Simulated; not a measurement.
A first try at a rigid scan of one bond length of AsH4NTe, SMILES N[AsH][TeH], using the program's Python interface.

`scan_ash4nte.py`
```python
"""Stretching a bond of AsH4NTe, the rest held rigid."""

import logging
import sys

import dft as az
from ase import Atoms
import numpy as np

logging.basicConfig(stream=sys.stdout, format="%(name)s: %(message)s")
logger = logging.getLogger("ash4nte")
logger.setLevel(logging.INFO)


def main() -> None:
    atoms = Atoms(["N", "As", "Te", "H", "H", "H", "H"], positions=[
        (-0.5464, 0.4739, -0.7811),
        (-0.6522, 0.0805, 1.0567),
        (0.8517, -1.9812, 0.7026),
        (-1.1812, -0.1207, -1.2779),
        (-0.9938, 1.4714, -0.905),
        (0.5682, 1.0287, 1.3736),
        (2.0149, -1.0206, -0.2145),
    ])
    mol = az.Crystal.molecule_from_ase(atoms)

    symbols = [site.symbol for site in mol.cartesian_sites]
    start = np.array([site.position_ang for site in mol.cartesian_sites])
    axis = (start[2] - start[1]) / np.linalg.norm(start[2] - start[1])
    moving = [2, 6]
    lengths, energies = [2.267, 2.37, 2.473, 2.576, 2.679, 2.782, 2.886, 3.04], []
    for length in lengths:
        xyz = start.copy()
        xyz[moving] += (length - np.linalg.norm(start[2] - start[1])) * axis
        point = az.Crystal.molecule()
        for symbol, place in zip(symbols, xyz):
            point = point.atom(symbol, place.tolist())
        setup = (
            point
            .basis(gaussian="def2-SVP")
            .functional("r2scan")
        )
        data = setup.run(threads=1, backend="cpu").report
        energies.append(data["free_energy_ev"])
        logger.info(f"r = {length:6.3f} A  E = {energies[-1]:.5f} eV  <S^2> = {abs(data['mean_field']['state']['spin_squared']):.3f}")

    # quartic fit about the minimum
    fit = np.polynomial.Polynomial.fit(lengths, np.array(energies) - min(energies), 4).convert()
    roots = [r.real for r in fit.deriv().roots() if abs(r.imag) < 1e-9 and fit.deriv(2)(r.real) > 0]
    r_e = min(roots, key=lambda r: abs(r - lengths[int(np.argmin(energies))]))
    logger.info(f"minimum of the fit at {r_e:.4f} A, force constant {fit.deriv(2)(r_e):.2f} eV/A^2")


if __name__ == "__main__":
    main()
```

Running `python scan_ash4nte.py` prints:
```text
Traceback (most recent call last):
  File "scan_ash4nte.py", line 55, in <module>
    main()
    ~~~~^^
  File "scan_ash4nte.py", line 40, in main
    .basis(gaussian="def2-SVP")
     ^^^^^
AttributeError: 'Crystal' object has no attribute 'basis'
```

Why does it end like this?

The fault: settings are called on the crystal, without .calculation(). The change:

```diff
--- before
+++ after
@@ -38,3 +38,3 @@
         setup = (
-            point
+            point.calculation()
             .basis(gaussian="def2-SVP")
```

With that change:

Output of `python scan_ash4nte.py`:
```text
ash4nte: r =  2.267 A  E = -69681.81027 eV  <S^2> = 0.000
ash4nte: r =  2.370 A  E = -69682.31048 eV  <S^2> = 0.000
ash4nte: r =  2.473 A  E = -69682.57930 eV  <S^2> = 0.000
ash4nte: r =  2.576 A  E = -69682.68851 eV  <S^2> = 0.000
ash4nte: r =  2.679 A  E = -69682.68895 eV  <S^2> = 0.000
ash4nte: r =  2.782 A  E = -69682.61670 eV  <S^2> = 0.000
ash4nte: r =  2.886 A  E = -69682.49606 eV  <S^2> = 0.000
ash4nte: r =  3.040 A  E = -69682.26770 eV  <S^2> = 0.000
ash4nte: minimum of the fit at 2.6240 A, force constant 8.45 eV/A^2
```

What to keep in mind:
- Total energies depend on the basis set; only differences at equal settings carry meaning.
- The rest of the molecule is held rigid at a force-field or estimated start geometry, and the basis set is modest; single-reference methods fail as a bond breaks.
- def2 sets replace the cores of elements past krypton by effective core potentials.
- The orbitals are restricted, so S² is zero by construction.
- It ran for 36 s on 1 thread of Arm Neoverse V2, on a shared host, peak memory 0.22 GiB.
